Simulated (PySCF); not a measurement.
# C3H7Br: spin-spin couplings, NMR shieldings, part 2 of 2

PySCF 2.14.0. Atoms count from 0. The steps go on from the part before.

## 8. NMR shieldings: BHandHLYP/x2c-TZVPall-s, spin–orbit

What the job is given:

```
{"job": {"kind": "hnmr", "xc": "BHandHLYP", "basis": "x2c-TZVPall-s", "rel": "so", "scf": {"conv": 1e-07}}, "charge": 0, "multiplicity": 1}
C     -1.538094    -0.319180     0.004204
C     -0.178136     0.179185     0.109314
C      0.832096    -0.863326     0.082627
Br     0.150186     1.401746    -1.296713
H     -1.677807    -0.847460    -0.899890
H     -2.242739     0.464940     0.042981
H     -1.732847    -0.981164     0.806522
H     -0.070219     0.774686     0.973706
H      0.668433    -1.532710     0.886253
H      1.804201    -0.464148     0.175598
H      0.784122    -1.412475    -0.818214
```

Level: BHandHLYP/x2c-TZVPall-s GIAO NMR shielding, X2C with spin-orbit coupling, screened-nuclear two-electron part, Gaussian nuclei, gas phase.

What it wrote:

```text
spin-free SCF
final grid: 84304 points
cycle   1  E = -2724.7617780054  dE =  6.727e-01  |g| = 3.132e-01  |ddm| = 2.108e+00
cycle   2  E = -2724.7788535063  dE = -1.708e-02  |g| = 2.062e-01  |ddm| = 4.481e-01
cycle   3  E = -2724.7879464613  dE = -9.093e-03  |g| = 3.856e-02  |ddm| = 1.654e-01
cycle   4  E = -2724.7881836609  dE = -2.372e-04  |g| = 1.575e-02  |ddm| = 3.372e-02
cycle   5  E = -2724.7882287907  dE = -4.513e-05  |g| = 4.515e-03  |ddm| = 1.261e-02
cycle   6  E = -2724.7882342109  dE = -5.420e-06  |g| = 6.487e-04  |ddm| = 3.885e-03
cycle   7  E = -2724.7882343545  dE = -1.436e-07  |g| = 1.440e-04  |ddm| = 1.421e-03
cycle   8  E = -2724.7882343612  dE = -6.625e-09  |g| = 5.491e-05  |ddm| = 2.491e-04
converged SCF energy = -2724.7882343612
two-component SCF
cycle   1  E = -2724.7209146520  dE = -2.725e+03  |FDS-SDF| = 4.319e+00
cycle   2  E = -2724.7995626663  dE = -7.865e-02  |FDS-SDF| = 1.488e-01
cycle   3  E = -2724.7998460256  dE = -2.834e-04  |FDS-SDF| = 6.195e-03
cycle   4  E = -2724.7998692136  dE = -2.319e-05  |FDS-SDF| = 2.353e-03
cycle   5  E = -2724.7998752763  dE = -6.063e-06  |FDS-SDF| = 1.262e-03
cycle   6  E = -2724.7998764778  dE = -1.202e-06  |FDS-SDF| = 3.278e-04
cycle   7  E = -2724.7998766059  dE = -1.280e-07  |FDS-SDF| = 5.753e-05
cycle   8  E = -2724.7998766074  dE = -1.558e-09  |FDS-SDF| = 2.981e-05
converged, E = -2724.7998766074

Field gradients (au) and densities at the nuclei (bohr^-3)
atom        Vxx        Vyy        Vzz        centre      nuclear mean
  0 C     -0.0171    -0.0404     0.0575        126.274        126.273
  1 C     -0.2474    -0.2480     0.4954        126.329        126.328
  2 C     -0.0167    -0.0405     0.0573        126.274        126.273
  3 Br    -3.4836    -3.6387     7.1223      39151.898      39123.704
  4 H     -0.1711    -0.1825     0.3536          0.458          0.458
  5 H     -0.1727    -0.1832     0.3558          0.459          0.459
  6 H     -0.1710    -0.1822     0.3532          0.458          0.458
  7 H     -0.1699    -0.1768     0.3467          0.467          0.467
  8 H     -0.1706    -0.1818     0.3524          0.457          0.457
  9 H     -0.1726    -0.1831     0.3557          0.459          0.459
 10 H     -0.1714    -0.1828     0.3542          0.458          0.458
without picture change
  3 Br                           7.3855                     59818.547

Core orbital energies (eV)
atom   shell        mean    spread
  3 Br 1s       -13430.694   0.000
  3 Br 2s        -1778.167   0.000
  3 Br 3s         -256.458   0.000
  3 Br 4s          -24.150   0.000
  3 Br 2p1/2     -1597.600   0.000
  3 Br 2p3/2     -1550.380   0.045
  3 Br 3p1/2      -192.986   0.000
  3 Br 3p3/2      -185.960   0.158
  3 Br 3d3/2       -75.879   0.209
  3 Br 3d5/2       -74.792   0.277

Shielding tensors (ppm)
atom      isotropic    diamagn.    paramagn.     s11        s22        s33       span
  0 C       164.98      242.58      -77.60     143.88     157.95     193.10      49.22
  1 C       159.44      237.28      -77.84     134.92     161.86     181.55      46.63
  2 C       164.95      243.21      -78.26     143.78     157.95     193.12      49.34
  3 Br     2171.93     2988.56     -816.63    1736.78    1900.06    2878.96    1142.18
  4 H        31.45       30.40        1.05      27.69      29.97      36.69       8.99
  5 H        31.12       30.31        0.81      25.84      29.55      37.95      12.11
  6 H        31.41       30.63        0.78      26.18      28.33      39.72      13.54
  7 H        28.93       30.87       -1.94      23.39      27.49      35.91      12.52
  8 H        31.40       31.03        0.37      26.17      28.32      39.71      13.55
  9 H        31.11       30.58        0.53      25.84      29.56      37.94      12.11
 10 H        31.45       30.82        0.63      27.70      29.97      36.69       8.99
```

It took 3.7 min on 1 thread of Arm Neoverse N1, shared host; peak memory 1.4 GiB.

All coordinates were scaled by 0.96, so these values belong to a distorted geometry and are kept out of the summary.

## 9. Spin-spin couplings: PBE0/pcJ-1 Br:dyall-v2z (solvent dichloromethane) in dichloromethane, non-relativistic

What the job is given:

```
{"job": {"kind": "hj", "xc": "PBE0", "basis": {"default": "pcJ-1", "Br": "dyall-v2z"}, "rel": "nr", "atoms": [3], "solvent": "dichloromethane"}, "charge": 0, "multiplicity": 1}
C     -1.602181    -0.332479     0.004379
C     -0.185558     0.186651     0.113869
C      0.866767    -0.899298     0.086070
Br     0.156444     1.460152    -1.350743
H     -1.747716    -0.882771    -0.937385
H     -2.336186     0.484313     0.044772
H     -1.805049    -1.022046     0.840127
H     -0.073145     0.806965     1.014277
H      0.696284    -1.596573     0.923180
H      1.879376    -0.483488     0.182915
H      0.816794    -1.471328    -0.852306
```

With the program's defaults for keys left out, this is: PBE0/pcJ-1 Br:dyall-v2z indirect spin-spin coupling, non-relativistic, Gaussian nuclei, IEF-PCM dichloromethane.

What it wrote:

```text
non-relativistic SCF
coarse grid: 40176 points
cycle   1  E = -2692.2256513545  dE = -2.129e+01  |g| = 2.216e+00  |ddm| = 2.485e+00
cycle   2  E = -2692.2346910939  dE = -9.040e-03  |g| = 8.733e-01  |ddm| = 4.398e-01
cycle   3  E = -2692.2606580995  dE = -2.597e-02  |g| = 4.000e-01  |ddm| = 3.619e-01
cycle   4  E = -2692.2723618881  dE = -1.170e-02  |g| = 3.963e-02  |ddm| = 1.835e-01
cycle   5  E = -2692.2726588501  dE = -2.970e-04  |g| = 1.248e-02  |ddm| = 4.520e-02
cycle   6  E = -2692.2726975614  dE = -3.871e-05  |g| = 2.688e-03  |ddm| = 1.153e-02
cycle   7  E = -2692.2726992329  dE = -1.671e-06  |g| = 3.290e-04  |ddm| = 2.178e-03
final grid: 84304 points
cycle   8  E = -2692.2726605681  dE = -3.472e-08  |g| = 3.733e-04  |ddm| = 1.206e-03
cycle   9  E = -2692.2726605667  dE =  1.362e-09  |g| = 3.961e-04  |ddm| = 3.756e-04
cycle  10  E = -2692.2726605844  dE = -1.773e-08  |g| = 9.622e-06  |ddm| = 1.791e-04
cycle  11  E = -2692.2726605844  dE = -1.819e-11  |g| = 4.989e-06  |ddm| = 1.289e-05
converged SCF energy = -2692.2726605844
two-component SCF
cycle   1  E = -2692.2726605844  dE = -2.692e+03  |FDS-SDF| = 4.989e-06
cycle   2  E = -2692.2726605844  dE = -9.550e-12  |FDS-SDF| = 4.836e-06
converged, E = -2692.2726605844

Indirect spin-spin couplings
  i        j     bonds      J/Hz   K/1e19 T2/J   anisotropy/Hz
  3  79Br   0  13C    2        6.62        8.72        26.6
  3  79Br   1  13C    1      -57.13      -75.23        89.0
  3  79Br   2  13C    2        6.67        8.78        26.7
  3  79Br   4   1H    3        6.82        2.26         9.7
  3  79Br   5   1H    3        4.32        1.43         8.8
  3  79Br   6   1H    3       29.52        9.78        52.6
  3  79Br   7   1H    2       23.33        7.73       -23.4
  3  79Br   8   1H    3       29.60        9.80        52.6
  3  79Br   9   1H    3        4.34        1.44         8.8
  3  79Br  10   1H    3        6.82        2.26         9.7
```

It took 1.7 min on 1 thread of Arm Neoverse N1, shared host; peak memory 0.86 GiB.

## 10. Shieldings side by side

| run | Br3 | C0 | C2 | C1 | H7 | H6 | H8 | time |
| --- | --- | --- | --- | --- | --- | --- | --- | --- |
| step 4, KT2/jorge-DZP-DKH in tetrahydrofuran, spin–orbit | 2473.9 | 165.1 | 165.1 | 146.1 | 26.6 | 29.4 | 29.4 | 35 s |
| step 6, B97-2/pcJ-1 Br:dyall-v2z (B97-2; fitting ratio 3), spin–orbit | 2388.6 | 155.0 | 155.0 | 139.7 | 27.4 | 30.0 | 30.0 | 3.1 min |

## 11. Results

This closing draws on all 2 parts.

```
                                                                                                                 quantity                                         value
                                                                                                              point group                                            Cs
                                                                                     rotational constants (main isotopes)                          8.06, 2.91, 2.29 GHz
                           largest reduced coupling (step 3, PBE0/pcJ-1 Br:dyall-v2z (fitting ratio 2), non-relativistic)       Br3–C1: J = -62.5 Hz, K = -82·10¹⁹ T²/J
                               energy from spin-orbit coupling (step 4, KT2/jorge-DZP-DKH in tetrahydrofuran, spin–orbit)                                    -0.0189 Eh
                                                    shieldings (step 4, KT2/jorge-DZP-DKH in tetrahydrofuran, spin–orbit)  C0 165.1, C1 146.1, C2 165.1, Br3 2473.9 ppm
                  energy from spin-orbit coupling (step 6, B97-2/pcJ-1 Br:dyall-v2z (B97-2; fitting ratio 3), spin–orbit)                                    -0.0780 Eh
                                       shieldings (step 6, B97-2/pcJ-1 Br:dyall-v2z (B97-2; fitting ratio 3), spin–orbit)  C0 155.0, C1 139.7, C2 155.0, Br3 2388.6 ppm
                       energy from spin-orbit coupling (step 7, PBE0/pcJ-1 Br:dyall-v2z in dimethylsulfoxide, spin–orbit)                                    -0.0780 Eh
                              largest reduced coupling (step 7, PBE0/pcJ-1 Br:dyall-v2z in dimethylsulfoxide, spin–orbit)       Br3–C1: J = -59.6 Hz, K = -78·10¹⁹ T²/J
largest reduced coupling (step 9, PBE0/pcJ-1 Br:dyall-v2z (solvent dichloromethane) in dichloromethane, non-relativistic)       Br3–C1: J = -57.1 Hz, K = -75·10¹⁹ T²/J
                                                                                                                     runs            0 failed, 1 ended on unsound input
```

In words: Over 3 steps the energy fell by 0.074 eV; of the close pairs, C0–H6 changed most, 1.073 to 1.102 Å. In step 4, Br3 has the widest tensor, 1274 ppm. Br3 moves most between the runs, by 85 ppm; the labels say what changes from run to run.
